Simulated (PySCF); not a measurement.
# CH6N2OSi2: the cost of one run

Programs: PySCF 2.14.0, with density-fitted response routines of our own. Each step states its level of theory. These are calculated values for one molecule in the gas phase, unless marked as measured. Atoms count from 0, in the outputs and in this text.

### Step 1. Starting geometry

12 atoms, charge 0, multiplicity 1; geometry from: GFN2-xTB. The atoms were then displaced at random by about 0.01 Å, so the start is not that level's minimum.

Bonds of the start (Å): O0–C1 1.22, C1–N2 1.35, N2–Si3 1.71, Si3–N4 1.74, N4–Si5 1.76, Si5–N2 1.77, C1–H6 1.11, Si3–H7 1.46, Si3–H8 1.49, N4–H9 1.00, Si5–H10 1.46, Si5–H11 1.45.

### Step 2. Relaxing the molecule at PBE0-D3(BJ)/def2-SVP

The job: settings as JSON, then the geometry in Å.

```
{"job": {"xc": "PBE0", "basis": "def2-SVP", "d3": "d3bj", "grid": 1, "shake": 0.01, "kind": "geom"}, "charge": 0, "multiplicity": 1}
O      2.590650    -0.090380     1.070690
C      1.655470    -0.756650     0.661440
N      0.486910    -0.285300     0.188810
Si    -0.944130    -0.987570    -0.439150
N     -1.437690     0.672000    -0.586610
Si     0.021600     1.419470     0.047100
H      1.731680    -1.862200     0.650760
H     -0.745760    -1.682280    -1.702300
H     -1.699200    -1.747040     0.596190
H     -2.284020     1.095660    -0.904150
H     -0.146760     2.062750     1.348410
H      0.810960     2.133260    -0.940210
```

On the command line:

```bash
OMP_NUM_THREADS=1 python probes_run.py task.json out
```

The driver reads the jobs from task.json and runs them one after another.

**Question.** How long does this first job take on 1 thread of Intel Xeon Platinum 8488C, shared host, and how much memory does it need?

About 55 s, with a peak of 0.49 GiB.
